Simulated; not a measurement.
# TiHg: from a guess to a relaxed structure, part 2 of 2

Aim: relax a trial structure of TiHg and see where it ends.

DFT PBE, scalar-relativistic, plane waves, PAW. The steps go on from the part before.

**5. Relaxation on the finer mesh**

The end of the coarse run is made exact in the group found at a tolerance of 0.06 Å and reduced to its primitive cell.

File input.yaml:

```yaml
crystal:
  lattice:
    - [0.0, 2.7780463054, 2.7780463054]
    - [2.7780463054, 0.0, 2.7780463054]
    - [2.7780463054, 2.7780463054, 0.0]
  atoms:
    - { symbol: Ti, position: [0.5, 0.5, 0.5], spin: 0.74 }
    - { symbol: Hg, position: [0.0, 0.0, 0.0] }
basis:
  ecutwfc: 420
kpoints:
  mp_grid: { grid: [18, 18, 18] }
hamiltonian:
  xc: pbe
scf:
  occupations: { method: gaussian, width: 0.1 }
output:
  forces: true
  stress: true
  eigenvalues: true
  populations: true
  write_density: true
  write_potential: true
  elf: true
  volumetric_format: npy
magnetization:
  spin_polarized: true
relax:
  adjacent_minimum: "off"
  f_tol: 0.01
  max_steps: 80
  cell: { stress_tol: 0.05 }
```

Launch:

```console
$ dft run input.yaml --threads 1 --pin off --max-ram 2048MiB --backend cpu --events-out ev --progress --plain --runs-dir out
```

The program printed:

```text
Warning: RAYON_NUM_THREADS=1 ignored (pool sized by the plan → 1); use --threads N
Engine: dft, aarch64-unknown-linux-gnu
Pseudopotentials: kind: paw
Pseudopotential: Ti, paw, valence charge 12, recommended cutoff 420 eV (normal), Ti.paw
Pseudopotential: Hg, paw, valence charge 20, recommended cutoff 420 eV (normal), Hg.paw
Functional definition: PBE
  parameter kappa = 0.804
  parameter beta = 0.06672455060314922
  exchange = pbe_x(kappa = kappa, mu = beta*pi^2/3)
  correlation = pbe_c(beta = beta)
Crystal: 2 atoms, lattice volume = 42.879 Å³
Basis set: ecut = 420 eV, 869 PW (Γ), exchange–correlation on 54×54×54 points (8 copies of the dense FFT grid, shifted against one another)
Bands: 21, of which v1, the nominal top of the filled ones, is band 16 counted from 1 (15 counted from 0)
Symmetry: 48 space group operations
Space group: Fm-3m (ITA 225), of the structure as read, at distance tolerance 3.5e-5 Å
Magnetic group: BNS 225.116 (UNI 1618), of the structure as read, at distance tolerance 3.5e-5 Å
k-points: 195 of 5832
Non-local potential: Ti, projectors of the file, l = 0: 3, l = 1: 2, l = 2: 3, l = 3: 1
Non-local potential: Hg, projectors of the file, l = 0: 3, l = 1: 2, l = 2: 2, l = 3: 1
PAW form: soft (Blöchl's): semilocal exchange-correlation on the pseudo side does not see the compensation charge
PAW one-centre angular grid: Ti, 590 points (default); XC on 64 Gauss nodes
PAW one-centre angular grid: Hg, 590 points (default); XC on 64 Gauss nodes
Initial density: superposition of atomic densities (chi_scale 0.1, normalization cell)
Starting moments: Σ|m| = 0.74 μB on 1 of 2 sites
Initial wavefunctions: pseudopotential atomic-orbital guess
Functional: x = pbe(κ = 0.804, μ = 0.2195149727645171), c = pbe(β = 0.06672455060314922)
SCF iter   1: F=—  HF=-16312.640406 eV  |F-HF|=—  |Δ(HF+E_count)|=         —  Δρ=2.81e-2 (↑2.81e-2 ↓2.53e-2)  dr2=1.41e0  dr2_m=1.03e-2  M=0.744 μB ∫|m|=0.744 μB  β_m=0.30  ethr=3.10e-3  ⟨swp⟩=4.0  Hψ=30259  notcnv=0
Mixer restart at iter 1: flushing history
preconditioner: auto → Kerker (q_TF=auto, 2.598 Å⁻¹)  [metal: Δε(μ)=0.003 eV  Ē_g=7.147 eV  σ=0.100 eV  W_gap=0.02  n_scr=14 (ndim 8)  ℏωp=22.7 eV  f_vac=0.000  D(μ)=3.15/eV (n_scr^D=26)]
spin=Collinear: Kerker preconditioning applied to the charge; magnetization (m = ρ↑ − ρ↓) channel mixes plain (no charge-response kernel on spin).
SCF iter   2: F=—  HF=-16312.427610 eV  |F-HF|=—  |Δ(HF+E_count)|=   2.13e-1  Δρ=1.86e-2 (↑1.86e-2 ↓1.64e-2)  dr2=6.25e-1  dr2_m=5.46e-3  M=0.750 μB ∫|m|=0.750 μB  β_m=0.57  ethr=3.10e-3  ⟨swp⟩=2.0  Hψ=12951  notcnv=0  defer=88
SCF iter   3: F=—  HF=-16312.317551 eV  |F-HF|=—  |Δ(HF+E_count)|=   1.10e-1  Δρ=4.57e-3 (↑4.57e-3 ↓3.95e-3)  dr2=2.14e-2  dr2_m=4.65e-4  M=0.760 μB ∫|m|=0.761 μB  β_m=0.78  ethr=1.95e-3  ⟨swp⟩=2.0  Hψ=13087  notcnv=0  defer=167
SCF iter   4: F=—  HF=-16312.321221 eV  |F-HF|=—  |Δ(HF+E_count)|=         —  Δρ=1.60e-3 (↑1.60e-3 ↓1.03e-3)  dr2=6.05e-4  dr2_m=5.56e-4  M=0.725 μB ∫|m|=0.726 μB  β_m=0.78  ethr=6.69e-5  ⟨swp⟩=2.0  Hψ=17276  notcnv=0  defer=154
Mixer restart at iter 4: flushing history
SCF iter   5: F=—  HF=-16312.321644 eV  |F-HF|=—  |Δ(HF+E_count)|=   4.23e-4  Δρ=8.85e-4 (↑8.85e-4 ↓6.63e-4)  dr2=1.63e-4  dr2_m=2.00e-4  M=0.710 μB ∫|m|=0.710 μB  β_m=0.89  ethr=1.89e-6  ⟨swp⟩=2.2  Hψ=12553  notcnv=0  defer=154
SCF iter   6: F=—  HF=-16312.321733 eV  |F-HF|=—  |Δ(HF+E_count)|=   8.96e-5  Δρ=4.20e-4 (↑4.20e-4 ↓4.02e-4)  dr2=3.11e-5  dr2_m=5.88e-5  M=0.686 μB ∫|m|=0.686 μB  β_m=0.95  ethr=5.10e-7  ⟨swp⟩=2.5  Hψ=13182  notcnv=0  defer=154
SCF iter   7: F=—  HF=-16312.321740 eV  |F-HF|=—  |Δ(HF+E_count)|=   6.56e-6  Δρ=2.45e-4 (↑1.42e-4 ↓2.45e-4)  dr2=9.05e-6  dr2_m=1.38e-5  M=0.669 μB ∫|m|=0.669 μB  β_m=0.97  ethr=9.70e-8  ⟨swp⟩=2.0  Hψ=14077  notcnv=0  defer=154
SCF iter   8: F=—  HF=-16312.321755 eV  |F-HF|=—  |Δ(HF+E_count)|=   1.54e-5  Δρ=1.84e-4 (↑1.84e-4 ↓1.72e-4)  dr2=1.25e-6  dr2_m=1.21e-5  M=0.661 μB ∫|m|=0.661 μB  β_m=0.83  ethr=2.83e-8  ⟨swp⟩=2.1  Hψ=12763  notcnv=0  defer=154
SCF iter   9: F=—  HF=-16312.321763 eV  |F-HF|=—  |Δ(HF+E_count)|=   7.93e-6  Δρ=8.56e-5 (↑6.24e-5 ↓8.56e-5)  dr2=2.43e-6  dr2_m=1.66e-6  M=0.644 μB ∫|m|=0.645 μB  β_m=0.99  ethr=3.92e-9  ⟨swp⟩=3.0  Hψ=13817  notcnv=0  defer=154
SCF iter  10: F=—  HF=-16312.321767 eV  |F-HF|=—  |Δ(HF+E_count)|=   3.63e-6  Δρ=5.29e-5 (↑5.29e-5 ↓2.10e-5)  dr2=2.27e-6  dr2_m=1.70e-7  M=0.630 μB ∫|m|=0.630 μB  β_m=0.99  ethr=3.92e-9  ⟨swp⟩=2.8  Hψ=14698  notcnv=0  defer=154
SCF iter  11: F=—  HF=-16312.321767 eV  |F-HF|=—  |Δ(HF+E_count)|=   3.03e-8  Δρ=1.63e-5 (↑1.63e-5 ↓5.24e-6)  dr2=1.38e-7  dr2_m=3.21e-8  M=0.628 μB ∫|m|=0.628 μB  β_m=0.99  ethr=3.92e-9  ⟨swp⟩=2.1  Hψ=12894  notcnv=0  defer=154
SCF iter  12: F=—  HF=-16312.321767 eV  |F-HF|=—  |Δ(HF+E_count)|=   2.85e-8  Δρ=5.12e-6 (↑5.12e-6 ↓2.04e-6)  dr2=1.26e-8  dr2_m=4.00e-9  M=0.628 μB ∫|m|=0.629 μB  β_m=1.00  ethr=4.32e-10  ⟨swp⟩=2.0  Hψ=12438  notcnv=0  defer=154
SCF iter  13: F=—  HF=-16312.321767 eV  |F-HF|=—  |Δ(HF+E_count)|=   2.10e-9  Δρ=4.32e-7 (↑4.32e-7 ↓2.73e-7)  dr2=1.49e-10  dr2_m=1.86e-11  M=0.629 μB ∫|m|=0.629 μB  β_m=1.00  ethr=3.94e-11  ⟨swp⟩=2.1  Hψ=12915  notcnv=0  defer=154
SCF iter  14: F=-16312.321767 eV  HF=-16312.321767 eV  |F-HF|=1.64e-11  |Δ(HF+E_count)|=  3.27e-11  Δρ=1.40e-7 (↑1.40e-7 ↓8.70e-8)  dr2=2.25e-11  dr2_m=1.54e-12  M=0.629 μB ∫|m|=0.629 μB  ethr=1.00e-12  ⟨swp⟩=5.4  Hψ=35456  notcnv=0
SCF 1 converged in 14 iterations: F = -16312.321767 eV  dr2 = 2.25e-11
relax step   1: F+E_penalty+E_count = -16312.32176682 eV  Δ(F+E_penalty+E_count) = +0.000e0 eV  max|allowed force component| = 1.699e-28 eV/Å  Δτ_max = 0.0000 Å  P = +0.743 GPa  Ω = 42.879 Å³  (14 SCF iters, dr2 threshold 1.00e-7 eV, accepted)
[... 18 lines left out ...]
relax step   2: F+E_penalty+E_count = -16312.32251086 eV  Δ(F+E_penalty+E_count) = -7.440e-4 eV  max|allowed force component| = 1.052e-29 eV/Å  Δτ_max = 0.0000 Å  P = -0.354 GPa  Ω = 43.627 Å³  energy of the carried Pulay correction = -1.786e-4 eV  (9 SCF iters, dr2 threshold 2.00e-7 eV, accepted)
[... 14 lines left out ...]
relax step   3: F+E_penalty+E_count = -16312.32283241 eV  Δ(F+E_penalty+E_count) = -3.216e-4 eV  max|allowed force component| = 2.603e-29 eV/Å  Δτ_max = 0.0000 Å  P = +0.008 GPa  Ω = 43.383 Å³  energy of the carried Pulay correction = -1.206e-4 eV  (7 SCF iters, dr2 threshold 2.00e-7 eV, accepted)
[... 13 lines left out ...]
relax step   4: F+E_penalty+E_count = -16312.32295072 eV  Δ(F+E_penalty+E_count) = -1.183e-4 eV  max|allowed force component| = 1.282e-29 eV/Å  Δτ_max = 0.0000 Å  P = +0.007 GPa  Ω = 43.383 Å³  stress off target by 6.95e-3 GPa  SCF on the basis re-selected at this cell (its energy is not comparable with the rows above)  (8 SCF iters)
basis re-selected at this cell: Δ(F+E_penalty+E_count) = -1.183e-4 eV, ΔP = -0.001 GPa vs the last step (what re-selecting the basis moved, of the pressure what is left beyond the Pulay correction that the steps carried, after the strain that the cell walked since its last selection, with what the two solves' SCF thresholds leave and, on support functions, any second-order correction that the steps lacked; it is no measure of the basis error at this ecutwfc). This SCF's stress stands 6.95e-3 GPa from its target on what of the cell is left free (relax.cell.stress_tol is 5.00e-2 GPa) and its largest allowed force component is 1.28e-29 eV/Å (relax.f_tol is 1.00e-2 eV/Å): within both
SCF converged after 8 iterations
Magnetization: 0.7872 μB (16.3936 up, 15.6064 down)
Absolute magnetization: 0.7882 μB (∫|ρ↑−ρ↓|, with the PAW one-centre terms)
Spin contamination: 0.0052 ħ² per cell (⟨S²⟩ above its minimum at these occupations)
Per-site moments (μB) at R_I (Å): [(0.5682216296825262, 1.1504131637339892), (0.041728355477451386, 1.1504131637339892)]
Free energy (F): -16312.322951 eV
Harris-Foulkes:  -16312.322951 eV  (|F-HF|=1.64e-11)
Internal energy: -16312.306358 eV  (E = F + TS)
E sigma→0 (E₀):  -16312.314654 eV
Entropy (-TS):   -0.016593 eV (-8.296 meV/atom)
Fermi energy:    13.476604 eV
--- Per-component energies (eV) ---
  E_band       = -587.986804
  E_kinetic    = 874.769358
  E_local      = -3578.111934  (includes V_loc(G=0)·N_el)
  E_nonlocal   = 78.657444
  E_hartree    = 1515.999091
  E_xc         = -318.242343
  E_vxc        = -384.759620  (∫ρ·V_xc dr)
  E_paw        = -10990.703230  (= ΣΔE_a)
  E_vpaw       = -610.541197  (= ΣTr[D̂ρ^β])
  E_aug_tail   = 0.001021  (compensation charges beyond the density's cutoff)
  E_ewald      = -3894.675765
  E_smearing   = -0.016593  (= −TS)
  E_closure    = 0.000000  (closes the sum)
  Σ components = -16312.322951   (vs F -16312.322951, Δ=0.00e0)
--- Forces (eV/Å), atoms counted from 1 ---
  atom   1  Ti     0.00000000    -0.00000000     0.00000000
  atom   2  Hg    -0.00000000     0.00000000     0.00000000
  max |Σ_I F_I| component: 2.70e-29 eV/Å
--- Stress (GPa, compression-positive) ---
        0.006954       0.000000       0.000000
        0.000000       0.006954       0.000000
        0.000000       0.000000       0.006954
  P = ⅓ Tr σ = 0.0070 GPa (0.070 kbar)
--- Band table (eV; the first three rows and the last of 390) ---
  k-point 0 ↑: bands = ["-101.9556", "-50.3660", "-50.3660", "-50.3660", "-44.2141", "-20.4600", "-20.4600", "-20.4600", "5.2817", "5.7304", "5.7304", "5.9742", "5.9742", "5.9742", "14.1255", "14.1255", "14.1255", "14.6791", "14.6791", "20.2797", "20.2797"]
  k-point 1 ↑: bands = ["-101.9556", "-50.3661", "-50.3660", "-50.3660", "-44.2140", "-20.4609", "-20.4602", "-20.4602", "5.3329", "5.7394", "5.7394", "5.9753", "5.9841", "5.9841", "14.0864", "14.1186", "14.1186", "14.6180", "14.6180", "19.8874", "20.3455"]
  k-point 2 ↑: bands = ["-101.9556", "-50.3663", "-50.3660", "-50.3660", "-44.2137", "-20.4637", "-20.4609", "-20.4609", "5.4814", "5.7650", "5.7650", "5.9837", "6.0137", "6.0137", "13.9650", "14.0837", "14.0837", "14.4644", "14.4644", "18.9776", "20.5260"]
  k-point 194 ↓: bands = ["-101.9442", "-50.3563", "-50.3561", "-50.3558", "-43.6716", "-19.9390", "-19.9364", "-19.9345", "5.7740", "6.0274", "6.1065", "6.1775", "6.5548", "9.0809", "12.6402", "12.9863", "13.2903", "14.9670", "15.4204", "15.6211", "16.8270"]
--- Relaxed structure (3 steps of the walk, 3 accepted, 1 SCFs on fresh bases) ---
  F+E_penalty+E_count = -16312.32295072 eV   max|allowed force component| = 1.282e-29 eV/Å   (the final SCF, on the basis selected at the relaxed cell)
  cell:  # Å, volume = 43.3830 Å³
    - [-3.1846075205597433e-34, 2.7888803969308826, 2.7888803969308826]
    - [2.7888803969308826, -1.3775689480531106e-34, 2.7888803969308826]
    - [2.7888803969308826, 2.7888803969308826, 3.080881580730531e-34]
  atoms:
    - { symbol: Ti, position: [0.5, 0.5, 0.5] }
    - { symbol: Hg, position: [-6.0083206024705254e-34, 3.4663388091169742e-34, 1.155446269704699e-34] }
--- Löwdin populations: 2 sites ---
  site symbol       q [e]    m [muB]
     0     Ti     12.0966     0.7469
     1     Hg     19.2434     0.0001
  spilling = 0.020625 (of n_electrons = 32.000000)
```

Wall time 1.8 min (1 thread of Arm Neoverse V1, shared host); peak memory 0.56 GiB.

Relaxation path:

```
step  energy from step 1 (eV/cell)  largest force component (eV/Å)  pressure (GPa)  volume (Å³)
   1                        0.0000                          0.0000            0.74        42.88
   2                       -0.0007                          0.0000           -0.35        43.63
   3                       -0.0011                          0.0000            0.01        43.38
   4                       -0.0012                          0.0000            0.01        43.38
```

Step 1 is the start. Step 4 repeats the geometry before it on a plane-wave basis chosen anew for that cell, so its energy need not be comparable with the rows above.

Lengths and angles in the start's conventional setting:

|  | before | after | change |
| --- | --- | --- | --- |
| a (Å) | 5.556 | 5.578 | +0.4 % |
| b (Å) | 5.556 | 5.578 | +0.4 % |
| c (Å) | 5.556 | 5.578 | +0.4 % |
| volume (Å³/atom) | 21.44 | 21.69 | +1.2 % |
| shortest distance (Å) | 2.778 | 2.789 | +0.4 % |
| space group (0.01 Å) | Fm-3m | Fm-3m | same |

Forces and stress were held to the start's 48 operations: a distortion of lower symmetry was not tested.

Site by site:

| atom | moment in the atom's sphere (μB) | Löwdin electrons |
| --- | --- | --- |
| Ti1 | 0.57 | 12.10 |
| Hg2 | 0.04 | 19.24 |

The Löwdin counts miss 0.66 of the 32 electrons, which the atomic orbitals do not span, so they are no charges.

Axes a, b and c in the maps are those of this run's conventional cell (a, b, c = 5.578, 5.578, 5.578 Å).

Density in a lattice plane of the grid's cell (edges 5.58 and 5.58 Å, at 0.000 of the third edge), which holds Ti and Hg.

Ten even steps from ' ' (0.11 e/Å³) to '@' (17.50 e/Å³):
```
##**--..            ::======::            ..--**
----..                ..::..                ..--
..                                              
                                                
                                                
                                                
                        ..                      
::..                ..------..                ..
====::            ..--**##**--..            ::==
++++--..          ::++%%@@%%++::          ..--++
====::            ..--**##**--..            ::==
::..                ..------..                ..
                        ..                      
                                                
                                                
                                                
..                                              
----..                ..::..                ..--
##**--..            ::======::            ..--**
@@%%++::          ..--++++++--..          ::++%%
```
Columns run along the first of these edges and rows up along the second, over one cell in 24 and 20 even steps from the bottom left corner. Atoms in the plane (fractional): Ti at (0.00, 0.50), Ti at (0.50, 1.00), Hg at (0.00, 0.00), Hg at (0.50, 0.50).

ELF in the same plane.

Ten even steps from '0' (0.00) to '9' (0.79):
```
876544423675357632444567
665444321368886312344456
554444321125652112344445
444443322122222122334444
444333333344444333333344
222122334444444443322122
652112344445554444321125
886312344456665444321368
357632444567876544423675
027742444568986544424772
357632444567876544423675
886312344456665444321368
652112344445554444321125
222122334444444443322122
444333333344444333333344
444443322122222122334444
554444321125652112344445
665444321368886312344456
876544423675357632444567
986544424772027742444568
```
Columns run along the first of these edges and rows up along the second, over one cell in 24 and 20 even steps from the bottom left corner. Atoms in the plane (fractional): Ti at (0.00, 0.50), Ti at (0.50, 1.00), Hg at (0.00, 0.00), Hg at (0.50, 0.50).

Both are smooth fields of the valence electrons: close to the nuclei they are not physical.

Spin density (up less down) in a lattice plane of the grid's cell (edges 5.58 and 5.58 Å, at 0.000 of the third edge), which holds Ti and Hg.

Ten even steps from '0' (0.00 e/Å³) to '9' (0.52 e/Å³):
```
000000001236763210000000
000000000013531000000000
000000000001210000000000
000000000000100000000000
000000000000000000000000
100000000000000000000000
210000000000000000000001
531000000000000000000013
763210000000000000001236
986410000000000000001468
763210000000000000001236
531000000000000000000013
210000000000000000000001
100000000000000000000000
000000000000000000000000
000000000000100000000000
000000000001210000000000
000000000013531000000000
000000001236763210000000
000000001468986410000000
```
Columns run along the first of these edges and rows up along the second, over one cell in 24 and 20 even steps from the bottom left corner. Atoms in the plane (fractional): Ti at (0.00, 0.50), Ti at (0.50, 1.00), Hg at (0.00, 0.00), Hg at (0.50, 0.50).

**6. The same system, input altered**

File input.yaml:

```yaml
crystal:
  lattice:
    - [0.0, 2.7888803969, 2.7888803969]
    - [2.7888803969, 0.0, 2.7888803969]
    - [2.7888803969, 2.7888803969, 0.0]
  atoms:
    - { symbol: Ti, position: [0.5, 0.5, 0.5], spin: 0.74 }
    - { symbol: Hg, position: [0.0, 0.0, 0.0] }
basis:
  ecutwfc: 420
kpoints:
  mp_grid: { grid: [18, 18, 18] }
hamiltonian:
  xc: pbe
scf:
  occupations: { method: fixed }
  max_iter: 80
output:
  forces: true
  eigenvalues: true
  stress: true
magnetization:
  spin_polarized: true
```

Launch:

```console
$ dft run input.yaml --threads 1 --pin off --max-ram 2048MiB --backend cpu --events-out ev --progress --plain --runs-dir out
```

The program printed:

```text
Error: inconsistent input (scf.occupations.method, magnetization): a σ = 0 step fill (method: fixed, or a smearing width below the step floor) with no hard lock on the total moment puts the same N_el/2 bands in each spin channel, which gives a total moment of zero, but the starting moments sum to +0.7400 μB; make the starting moments (crystal.atoms[].spin / magnetization.per_species / magnetization.initial_magnetization) sum to zero, or set magnetization.spin_locking.lock_magnetization: hard with an even integer magnetization.initial_magnetization, or use a smearing method with a finite width, such as fermi_dirac
```

Wall time 0.07 s (1 thread of Arm Neoverse V1, shared host); peak memory 0.074 GiB.

**7. Why it ended so**

The run ended at the input check. The line that matters: «inconsistent input (scf.occupations.method, magnetization): a σ = 0 step fill (method: fixed, or a smearing width below the step floor) with no hard lock on the total moment puts the same N_el/2 bands in each spin channel ...»

In the input, scf.occupations.method is fixed. A step filling can't move electrons between bands or spin channels.

Fix: set scf.occupations.method to gaussian.

**8. What came out**

What follows sums up all 2 parts. Changes of volume or cell count from the first structure of part 1.

| quantity | value |
| --- | --- |
| symmetry at the end (tolerance 0.05 Å) | space group Fm-3m (No. 225) |
| conventional cell | a = 5.578 Å, b = 5.578 Å, c = 5.578 Å, α = 90.00°, β = 90.00°, γ = 90.00° |
| volume | 21.69 Å³/atom |
| energy over the elements | +0.40 eV/atom |
| gap on the mesh | none (metal) |
| total moment | 0.79 μB/cell |

The space group Fm-3m (No. 225) is kept, and the volume per atom grows by 75.0 % from the first guess. With a positive formation energy it can't be a ground state. No finished test with a distortion of lower symmetry is shown, so the end may be a saddle point. Spin-orbit coupling is left out for Hg. Other magnetic orders were not searched.
